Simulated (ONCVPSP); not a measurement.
# C: generating and testing an ONCV potential

Aim: build the potential from the settings below, then test how well it stands in for the atom: other configurations, scattering, ghost states and the plane-wave cutoff that it needs.

The numbers are computed with ONCVPSP 4.0.1 (LDA (Perdew-Wang 92), scalar-relativistic, spin-unpolarised reference atom).

### 1 Starting point

The settings as typed:

* element: carbon (C, Z = 6)
* type: optimised norm-conserving Vanderbilt (ONCV)
* frozen core: [He]
* valence charge: 4
* reference configuration: 2s1.75 2p2.25
* partial waves: 2s: rc 0.80 bohr, ncon 3, nbas 6, qcut 9.7 1/bohr, 3 projectors, debl 2.3 Ha; 2p: rc 2.35 bohr, ncon 5, nbas 8, qcut 4.8 1/bohr, 3 projectors, debl 2.1 Ha; d scattering state at 0.03 Ha: rc 1.80 bohr, ncon 4, nbas 8, qcut 6.2 1/bohr, 3 projectors, debl 1.9 Ha
* local potential: polynomial inside 0.70 bohr (lpopt 5, dvloc0 0 Ha)
* core correction: Teter function, fcfact 3.5, rcfact 1.15

The nodes and maxima of the atom's own shells, from an earlier all-electron run, set the scale for the radii.

All-electron outer shells of the reference configuration (LDA (PZ), scalar-relativistic, ld1.x):

```
shell  level (eV)  outermost node (bohr)  outermost maximum (bohr)
   1s     -271.03                      –                      0.18
   2s      -13.76                   0.38                      1.22
   2p       -5.53                      –                      1.19
```

### 2 Generation

The input, C.dat:

```
# ATOM AND REFERENCE CONFIGURATION
# atsym  z   nc   nv     iexc    psfile
  C 6.00    1    2  -001012      upf
#
#   n    l    f
    1    0    2.00
    2    0    1.75
    2    1    2.25
#
# PSEUDOPOTENTIAL AND OPTIMIZATION
# lmax
    2
#
#   l,   rc,      ep,       ncon, nbas, qcut
    0    0.80    0.00    3    6    9.70
    1    2.35    0.00    5    8    4.80
    2    1.80    0.03    4    8    6.20
#
# LOCAL POTENTIAL
# lloc, lpopt,  rc(5),   dvloc0
    4    5    0.70    0.00
#
# VANDERBILT-KLEINMAN-BYLANDER PROJECTORs
# l, nproj, debl
    0    3    2.30
    1    3    2.10
    2    3    1.90
#
# MODEL CORE CHARGE
# icmod, fcfact, rcfact
    3    3.50    1.15
#
# LOG DERIVATIVE ANALYSIS
# epsh1, epsh2, depsh
   -2.00    5.00    0.02
#
# OUTPUT GRID
# rlmax, drl
    6.00    0.01
#
# TEST CONFIGURATIONS
# ncnf
    4
# nvcnf
#   n    l    f
    2
    2    0    2.00
    2    1    2.00
#
    2
    2    0    2.00
    2    1    1.00
#
    2
    2    0    2.00
    2    1    0.00
#
    2
    2    0    0.00
    2    1    4.00
#
```

On the command line:

```console
oncvpsp.x < C.dat > C.out
```

What the program wrote to C.out (without the consistency checks and plot data):

```text
ONCVPSP  (Optimized Norm-Conservinng Vanderbilt PSeudopotential)
scalar-relativistic version 4.0.1

#   n    l    f        energy (Ha)
    1    0    2.00    -9.9599767E+00
    2    0    1.75    -5.0546278E-01
    2    1    2.25    -2.0292518E-01

Reference configufation results
  iterations    23
  all-electron total energy (Ha)   -3.73650013D+01

Begin loop to  construct optimized pseudo wave functions
and semi-local pseudopoentials for all angular momenta

   Wellstate for l =  0  n =  3
     eigenvalue =   1.7945
     asymptotic potential =   2.2945
     half-point radius =  2.1284

   Wellstate for l =  0  n =  4
     eigenvalue =   4.0945
     asymptotic potential =   4.5945
     half-point radius =  2.3705

Calculating optimized projector #   1

 for l=   0

    Fraction of norm inside rc  0.098344
    Optimizing pswf for qcut=   9.69 a_B^-1,  ecut=  46.99 Ha
    Residual kinetic energy error=  4.95D-04 Ha

    Energy error per electron        Cutoff
         Ha          eV             Ha
         0.01000     0.27211       12.34
         0.00100     0.02721       20.64
         0.00010     0.00272      215.01

Calculating optimized projector #   2

 for l=   0

    Fraction of norm inside rc  0.073448
    Optimizing pswf for qcut=   9.69 a_B^-1,  ecut=  46.99 Ha
    Residual kinetic energy error=  4.20D-03 Ha

    Energy error per electron        Cutoff
         Ha          eV             Ha
         0.01000     0.27211       30.79
         0.00100     0.02721      115.72
         0.00010     0.00272      241.56
         0.00001     0.00027      281.91

Calculating optimized projector #   3

 for l=   0

    Fraction of norm inside rc  0.055570
    Optimizing pswf for qcut=   9.69 a_B^-1,  ecut=  46.99 Ha
    Residual kinetic energy error=  9.98D-03 Ha

    Energy error per electron        Cutoff
         Ha          eV             Ha
         0.01000     0.27211       47.04
         0.00100     0.02721      199.68
         0.00010     0.00272      359.83
         0.00001     0.00027      457.97

   Wellstate for l =  1  n =  4
     eigenvalue =   1.8971
     asymptotic potential =   2.3971
     half-point radius =  3.7297

   Wellstate for l =  1  n =  6
     eigenvalue =   3.9971
     asymptotic potential =   4.4971
     half-point radius =  4.4486

Calculating optimized projector #   1

 for l=   1

    Fraction of norm inside rc  0.768505
    Optimizing pswf for qcut=   4.79 a_B^-1,  ecut=  11.49 Ha
    Residual kinetic energy error=  4.79D-04 Ha

    Energy error per electron        Cutoff
         Ha          eV             Ha
         0.01000     0.27211        8.06
         0.00100     0.02721       10.83
         0.00010     0.00272       26.85
         0.00001     0.00027       34.70

Calculating optimized projector #   2

 for l=   1

    Fraction of norm inside rc  0.334991
    Optimizing pswf for qcut=   4.79 a_B^-1,  ecut=  11.49 Ha
    Residual kinetic energy error=  1.08D-02 Ha

    Energy error per electron        Cutoff
         Ha          eV             Ha
         0.01000     0.27211       11.64
         0.00100     0.02721       33.23
         0.00010     0.00272       44.22
         0.00001     0.00027       49.55

Calculating optimized projector #   3

 for l=   1

    Fraction of norm inside rc  0.143241
    Optimizing pswf for qcut=   4.79 a_B^-1,  ecut=  11.49 Ha
    Residual kinetic energy error=  3.82D-02 Ha

    Energy error per electron        Cutoff
         Ha          eV             Ha
         0.01000     0.27211       13.77
         0.00100     0.02721       24.23
         0.00010     0.00272       42.06
         0.00001     0.00027       49.02

   Wellstate for l =  2  n =  3
     eigenvalue =   0.0300
     asymptotic potential =   0.5300
     half-point radius = 59.1027

   Wellstate for l =  2  n =  4
     eigenvalue =   1.9300
     asymptotic potential =   2.4300
     half-point radius =  3.4160

   Wellstate for l =  2  n =  5
     eigenvalue =   3.8300
     asymptotic potential =   4.3300
     half-point radius =  3.3246

Calculating optimized projector #   1

 for l=   2

    Fraction of norm inside rc  0.000027
    Optimizing pswf for qcut=   6.21 a_B^-1,  ecut=  19.25 Ha
    Residual kinetic energy error=  1.27D-07 Ha

    Energy error per electron        Cutoff
         Ha          eV             Ha
         0.01000     0.27211        0.01
         0.00100     0.02721        0.08
         0.00010     0.00272        0.35
         0.00001     0.00027        1.33

Calculating optimized projector #   2

 for l=   2

    Fraction of norm inside rc  0.277594
    Optimizing pswf for qcut=   6.21 a_B^-1,  ecut=  19.25 Ha
    Residual kinetic energy error=  4.83D-05 Ha

    Energy error per electron        Cutoff
         Ha          eV             Ha
         0.01000     0.27211        9.01
         0.00100     0.02721       14.07
         0.00010     0.00272       18.09
         0.00001     0.00027       30.03

Calculating optimized projector #   3

 for l=   2

    Fraction of norm inside rc  0.167333
    Optimizing pswf for qcut=   6.21 a_B^-1,  ecut=  19.25 Ha
    Residual kinetic energy error=  5.62D-04 Ha

    Energy error per electron        Cutoff
         Ha          eV             Ha
         0.01000     0.27211       12.95
         0.00100     0.02721       18.33
         0.00010     0.00272       22.23
         0.00001     0.00027       38.88

Construct Vanderbilt / Kleinmman-Bylander projectors

B matrix Hermiticity error, ll=   0
   1   2    8.4203E-05
   1   3   -1.6579E-04
   2   3    8.0287E-05

  Orthonormal projector coefficients -2.1921E+02 -2.8755E+01  5.7316E+00

B matrix Hermiticity error, ll=   1
   1   2   -3.2481E-05
   1   3   -1.5073E-05
   2   3   -7.5266E-05

  Orthonormal projector coefficients  6.9308E+00 -2.5473E+00 -1.2715E+00

B matrix Hermiticity error, ll=   2
   1   2    4.4969E-07
   1   3   -7.7656E-07
   2   3    7.3926E-05

  Orthonormal projector coefficients  1.9300E+00 -1.5934E+00 -7.4903E-01

Model core correction analysis
  based on d2Exc/dn_idn_j

d2excae - all-electron derivatives

   -4.884407D-02   -4.240344D-02
   -4.240633D-02   -4.009534D-02

d2excps - pseudofunction derivatives with no core correction

   -5.051466D-02   -4.559217D-02
   -4.559449D-02   -4.242481D-02

rms 2nd derivative error    2.671595E-03

rmatch, rhocmatch    0.5853    2.1744

Teter function model core charge with specified parameters

d2excps - pseudofunction derivatives with core correction

   -4.950541D-02   -4.487703D-02
   -4.487908D-02   -4.189016D-02

rms 2nd derivative error    1.993236E-03

Pseudoatom total energy   -5.227774

Diagnostic tests using Vanderbilt-Kleinman-Bylander pseudopotentials
  1 or more projectors used as specified by nproj input data

   l    rcore       rmatch      e in        delta e   norm test  slope test

   0   0.8037126   0.8281151  -0.5054628  -0.0001010   0.9998619   1.0001941
   0   0.8037126   0.8281151   1.7945372  -0.0003959   1.0001317   1.0001317
run_diag: lschvkbbe ERROR   3   1   0  60  4.09453722E+00  3.63508350E+00
   0   0.8037126   0.8281151   4.0945372  -0.4594537   0.1008537   0.1307558

   1   2.3590509   2.4306768  -0.2029252  -0.0000004   1.0000143   1.0000186
   1   2.3590509   2.4306768   1.8970748   0.0000089   1.0000601   1.0000601
   1   2.3590509   2.4306768   3.9970748   0.0000392   1.0001251   1.0001251

   2   1.8023046   1.8570265   0.0300000   0.0000028   1.0000278   1.0000278
   2   1.8023046   1.8570265   1.9300000   0.0000111   1.0000722   1.0000722
   2   1.8023046   1.8570265   3.8300000   0.0000036   1.0001356   1.0001356

 Testing for bound ghosts
   n   l    E NL Schr. Eq   E Basis Diag.   E Cutoff

       0                      -10.275715    401.35  WARNING - GHOST(-)
   1   0       -0.505564       -0.255093    401.35

   2   1       -0.202926       -0.202304     70.96

 Testing for highly-localized positive-energy ghosts
       l    <radius>/rc     E Basis Diag.   E Cutoff

       0        0.962248       16.526913    401.35  WARNING - GHOST(+)

       0        0.745753      180.233475    401.35  WARNING - GHOST(+)

Test configuration 0

   n   l     f        eae           eps        diff
   1   0  2.0000   -9.95997667
   2   0  1.7500   -0.50546278   -0.50556374   -1.01D-04
   2   1  2.2500   -0.20292518   -0.20292561   -4.28D-07

    Total energies and differences
      AE_ref= -3.73650013D+01  AE_tst= -3.73650013D+01  dif=  0.00D+00
      PS_ref= -5.22777443D+00  PS_tst= -5.22777443D+00  dif= -7.11D-15
      PSP excitation error=  7.11D-15

Test configuration 1

   n   l     f        eae           eps        diff
   1   0  2.0000   -9.95196901
   2   0  2.0000   -0.50123527   -0.50083285    4.02D-04
   2   1  2.0000   -0.19902925   -0.19858953    4.40D-04

    Total energies and differences
      AE_ref= -3.73650013D+01  AE_tst= -3.74405939D+01  dif= -7.56D-02
      PS_ref= -5.22777443D+00  PS_tst= -5.30338501D+00  dif= -7.56D-02
      PSP excitation error=  1.80D-05

Test configuration 2

   n   l     f        eae           eps        diff
   1   0  2.0000  -10.50401816
   2   0  2.0000   -0.94092364   -0.93722967    3.69D-03
   2   1  1.0000   -0.62915546   -0.62122316    7.93D-03

    Total energies and differences
      AE_ref= -3.73650013D+01  AE_tst= -3.70369137D+01  dif=  3.28D-01
      PS_ref= -5.22777443D+00  PS_tst= -4.90287104D+00  dif=  3.25D-01
      PSP excitation error=  3.18D-03

Test configuration 3

   n   l     f        eae           eps        diff
   1   0  2.0000  -11.24411503
   2   0  2.0000   -1.47620967   -1.45858909    1.76D-02

    Total energies and differences
      AE_ref= -3.73650013D+01  AE_tst= -3.61454348D+01  dif=  1.22D+00
      PS_ref= -5.22777443D+00  PS_tst= -4.02997572D+00  dif=  1.20D+00
      PSP excitation error=  2.18D-02

Test configuration 4

   n   l     f        eae           eps        diff
   1   0  2.0000  -10.01072222
   2   1  4.0000   -0.22714840   -0.22960400   -2.46D-03

    Total energies and differences
      AE_ref= -3.73650013D+01  AE_tst= -3.68336289D+01  dif=  5.31D-01
      PS_ref= -5.22777443D+00  PS_tst= -4.69603635D+00  dif=  5.32D-01
      PSP excitation error= -3.66D-04
```

Run time: 2.8 s. Hardware: 1 thread of AMD EPYC 9R45, shared host.

Partial waves on a coarse radial grid (AE all-electron, PS pseudo):

```csv
r (bohr),2p AE,2p PS,2s AE,2s PS
0.118,0.0634,0.0216,-0.3469,0.0591
0.235,0.1854,0.0824,-0.2690,0.1319
0.353,0.3153,0.1751,-0.0523,0.2186
0.470,0.4302,0.2868,0.1820,0.3258
0.588,0.5249,0.4066,0.3901,0.4493
0.705,0.5970,0.5208,0.5534,0.5629
0.822,0.6487,0.6204,0.6723,0.6724
0.940,0.6828,0.6982,0.7517,0.7518
1.058,0.7016,0.7484,0.7969,0.7970
1.175,0.7079,0.7698,0.8148,0.8148
1.292,0.7047,0.7664,0.8121,0.8122
1.410,0.6938,0.7443,0.7941,0.7941
1.528,0.6773,0.7117,0.7650,0.7650
1.645,0.6568,0.6763,0.7289,0.7288
1.763,0.6331,0.6419,0.6878,0.6877
1.880,0.6078,0.6108,0.6445,0.6445
1.998,0.5810,0.5816,0.5999,0.5999
2.115,0.5538,0.5539,0.5560,0.5559
2.232,0.5265,0.5265,0.5130,0.5130
2.350,0.4991,0.4991,0.4713,0.4712
2.468,0.4721,0.4721,0.4316,0.4316
2.585,0.4461,0.4461,0.3945,0.3944
2.702,0.4208,0.4208,0.3597,0.3596
2.820,0.3962,0.3962,0.3270,0.3270
2.938,0.3726,0.3726,0.2968,0.2967
3.055,0.3501,0.3501,0.2691,0.2690
```

Densities times 4π (e/bohr³); a dash where the program caps the true core:

```csv
r (bohr),pseudo valence,true core,model core
0.118,0.5135,–,6.903
0.353,1.225,–,3.112
0.588,2.098,2.115,0.5443
0.822,2.452,0.184,0.0212
1.058,2.119,0.01643,8.68e-05
1.292,1.483,0.00156,9.374e-06
1.528,0.927,0.0001492,5.571e-06
1.763,0.5646,1.473e-05,5.313e-07
1.998,0.3485,1.477e-06,0
2.232,0.2176,1.255e-07,0
2.468,0.1359,0,0
2.702,0.08558,0,0
2.938,0.05403,0,0
```

### 3 Transferability, from the output's test configurations

The tests as a table, with energies relative to 2s1.75 2p2.25.

| valence configuration | charge | ΔE all-electron (eV) | error AE − PS (meV) |
| --- | --- | --- | --- |
| 2s2 2p2 | 0 | -2.057 | +0.5 |
| 2s2 2p1 | +1 | 8.928 | +87 |
| 2s2 2p0 | +2 | 33.187 | +593 |
| 2s0 2p4 | 0 | 14.459 | -10.0 |

### 4 Does it scatter like the atom?

Taken from the files of the generation run. The phase is arctan(r·R′/R) of the radial function R, unwrapped, with energies in Ha. A pole is an energy at which the radial function vanishes at the test radius. The pseudo phase is shifted by a multiple of π to meet the all-electron one at the reference energy. Levels narrower than the energy grid can be missing from the poles. The last column is the largest difference on the grid between −0.5 and +0.5 Ha.

| channel | radius (bohr) | reference (Ha) | poles AE | poles PS | window around the reference with phases within 0.05 rad (Ha) | largest difference near zero (rad) |
| --- | --- | --- | --- | --- | --- | --- |
| s | 0.81 | -0.51 | none | none | the whole range | 0.000 |
| p | 2.39 | -0.20 | 0.07, 2.80 | 0.07, 2.80 | the whole range | 0.000 |
| d | 1.82 | 0.03 | 3.26 | 3.26 | the whole range | 0.000 |

Phases (rad) along the scan:

```csv
E (Ha),s AE,s PS,p AE,p PS
-1.98,0.526,0.526,1.290,1.290
-1.62,0.429,0.428,1.245,1.245
-1.26,0.320,0.319,1.171,1.171
-0.90,0.198,0.198,1.016,1.016
-0.54,0.068,0.067,0.450,0.450
-0.18,-0.070,-0.070,-1.190,-1.190
0.18,-0.209,-0.209,-1.671,-1.671
0.54,-0.345,-0.345,-1.984,-1.984
0.90,-0.474,-0.474,-2.760,-2.761
1.26,-0.592,-0.592,-4.019,-4.019
1.62,-0.697,-0.698,-4.407,-4.407
1.98,-0.791,-0.791,-4.554,-4.554
2.34,-0.874,-0.874,-4.637,-4.637
2.70,-0.946,-0.946,-4.697,-4.697
3.06,-1.009,-1.009,-4.750,-4.750
3.42,-1.064,-1.064,-4.807,-4.807
3.78,-1.113,-1.113,-4.885,-4.885
4.14,-1.156,-1.156,-5.032,-5.032
4.50,-1.194,-1.194,-5.513,-5.513
4.86,-1.228,-1.228,-7.010,-7.012
```

### 5 Plane-wave cutoff and ghosts

Read off the output, the cutoffs (Ha) at which the residual kinetic energy of the hardest occupied pseudo-wave falls to 1 and 0.1 mHa per electron: 21 Ha and 215 Ha.

The program's own ghost test: GHOST(-) flagged for s at -279.6 eV; GHOST(+) flagged for s at 449.7 eV, s at 4904.4 eV.

Cutoff (Ha) at which the first wave of each channel reaches a given error (Ha per electron):

```csv
error,s,p,d
1.0e-02,12.3,8.1,0.0
3.2e-03,16.1,9.3,0.0
1.0e-03,20.6,10.8,0.1
3.2e-04,176.0,12.5,0.2
1.0e-04,215.0,26.9,0.3
3.2e-05,302.6,32.0,0.7
```

### 6 Results

```
                                                quantity                      value
  cutoffs for 1 and 0.1 mHa per electron, occupied waves           21 Ha and 215 Ha
                                            bound ghosts            s at -279.62 eV
                                          GHOST(+) flags  s at 450 eV, s at 4904 eV
                            largest test error (AE − PS)      +593 meV, for 2s2 2p0
largest phase difference near zero energy, channels read                  0.000 rad
 rms error of d²Exc/dn², without and with the model core          2.67 and 1.99 mHa
```

A bound ghost (s) makes it unfit for use: electrons can fall into a state that the atom doesn't have. Close by lies the frozen 1s level (-271.0 eV). By total energies transferability is poor: the largest error is 593 meV on 33.2 eV, for 2s2 2p0. The tighter tolerance needs 215 Ha, and converged work needs a cutoff nearer that. At the looser tolerance the 2s wave is the slowest; 2p needs 11 Ha. Near zero energy the phases of the channels with partial waves agree within 0.001 rad. The program also flags highly localised states, GHOST(+) (s). All of this concerns the isolated atom, not yet a solid.
